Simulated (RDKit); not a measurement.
# extended Hückel run of CH4AlBrF− (SMILES [F][AlH2-][CH2]Br)

Aim: energy and one-electron properties of CH4AlBrF−. The job is set up through a Python script.

The results are computed with RDKit 2026.09.1.

1 further run of the same task is left out (set aside as unsound or not needed).

## 1. The molecule

CH4AlBrF−: 8 atoms, total charge -1, spin state singlet. SMILES: `[F][AlH2-][CH2]Br`. The shape comes from GFN2-xTB, which is rough for such elements, and wasn't checked as a minimum. This is one conformer, not always the lowest.

Bond lengths: F1–Al2 1.686 Å, Al2–C3 2.067 Å, C3–Br4 1.966 Å, Al2–H5 1.584 Å, Al2–H6 1.592 Å, C3–H7 1.098 Å, C3–H8 1.097 Å. Some angles: F1–Al2–C3 106.8°, Al2–C3–Br4 99.2°, F1–Al2–H5 110.5°, F1–Al2–H6 112.0°, C3–Al2–H5 109.1°, C3–Al2–H6 104.9°, Al2–C3–H7 118.1°, Al2–C3–H8 122.6°, Br4–C3–H7 103.6°, Br4–C3–H8 103.8°.

## 2. The charge distribution at extended Hückel

Input file mol.xyz:

```xyz
8

F     -1.984830     0.948740    -0.132710
Al    -0.301890     1.000140    -0.048590
C      0.335090    -0.927920     0.339790
Br     0.341050    -1.634050    -1.495280
H      0.308550     1.480550    -1.428500
H      0.206790     1.857350     1.192870
H      1.369620    -1.073370     0.676380
H     -0.274380    -1.651430     0.896040
```

Input file run.py:

```python
import json
import numpy as np
from rdkit import Chem
from rdkit.Chem import AllChem
from rdkit.Chem import rdDetermineBonds
from rdkit.Chem import rdEHTTools

m = Chem.MolFromXYZFile("mol.xyz")
symbols = [a.GetSymbol() for a in m.GetAtoms()]
start = m.GetConformer().GetPositions().copy()

m.GetAtomWithIdx(0).SetFormalCharge(-1)  # sets the electron count
ok, res = rdEHTTools.RunMol(m, keepOverlapAndHamiltonianMatrices=True)
if not ok:
    raise RuntimeError("the extended Hueckel run failed")
eps = np.array(res.GetOrbitalEnergies())
nel = res.numElectrons
homo = (nel + 1) // 2 - 1
print(f"{res.numOrbitals} orbitals, {nel} valence electrons, sum of one-electron energies {res.totalEnergy:.4f} eV")
for i in range(max(0, homo - 3), min(len(eps), homo + 4)):
    print(f"{i + 1:4d} {eps[i]:10.4f} eV", "(HOMO)" if i == homo else "(LUMO)" if i == homo + 1 else "")
q = np.array(res.GetAtomicCharges())
print("Mulliken charges:", " ".join(f"{a}{i + 1}={c:+.3f}" for i, (a, c) in enumerate(zip(symbols, q))))
op = res.GetReducedOverlapPopulationMatrix()
pairs = [(k, i, op[i * (i + 1) // 2 + k]) for i in range(len(symbols)) for k in range(i) if abs(op[i * (i + 1) // 2 + k]) > 0.1]
print("reduced overlap populations above 0.1")
for k, i, p in pairs:
    print(f"  {symbols[k]}{k + 1}-{symbols[i]}{i + 1} {p:7.3f}")
json.dump(dict(symbols=symbols, start=start.tolist(), energy=res.totalEnergy * 23.060548, homo=eps[homo], lumo=eps[homo + 1] if homo + 1 < len(eps) else None, orbital_energies=eps.round(4).tolist(), charges_mulliken=q.tolist(), bond_orders=[[k + 1, i + 1, round(p, 4)] for k, i, p in pairs], nel=nel), open("results.json", "w"))
```

Run with:

```sh
$ python run.py
```

Log:

```text
20 orbitals, 26 valence electrons, sum of one-electron energies -479.9074 eV
  10   -14.1282 eV
  11   -13.5753 eV
  12   -12.7189 eV
  13   -11.6617 eV (HOMO)
  14    -1.6960 eV (LUMO)
  15     3.8819 eV
  16     4.7352 eV
Mulliken charges: F1=-0.796 Al2=+1.361 C3=-0.543 Br4=-0.110 H5=-0.483 H6=-0.479 H7=+0.025 H8=+0.026
reduced overlap populations above 0.1
  F1-Al2   0.307
  Al2-C3   0.470
  C3-Br4   0.552
  Al2-H5   0.622
  Al2-H6   0.613
  C3-H7   0.802
  C3-H8   0.800
```

Run time: 0.1 s. Hardware: 1 thread of AMD EPYC 9R45 (Zen 5), shared host.

Atomic charges (e):

| atom | Mulliken |
| --- | --- |
| F1 | -0.796 |
| Al2 | +1.361 |
| C3 | -0.543 |
| Br4 | -0.110 |
| H5 | -0.483 |
| H6 | -0.479 |
| H7 | +0.025 |
| H8 | +0.026 |

## 3. Outcome

Level: extended Hückel.

| quantity | value |
| --- | --- |
| sum of orbital energies | -17.63627 Eh |
| HOMO energy | -11.66 eV |
| LUMO energy | -1.70 eV |
| HOMO–LUMO gap | 9.97 eV |
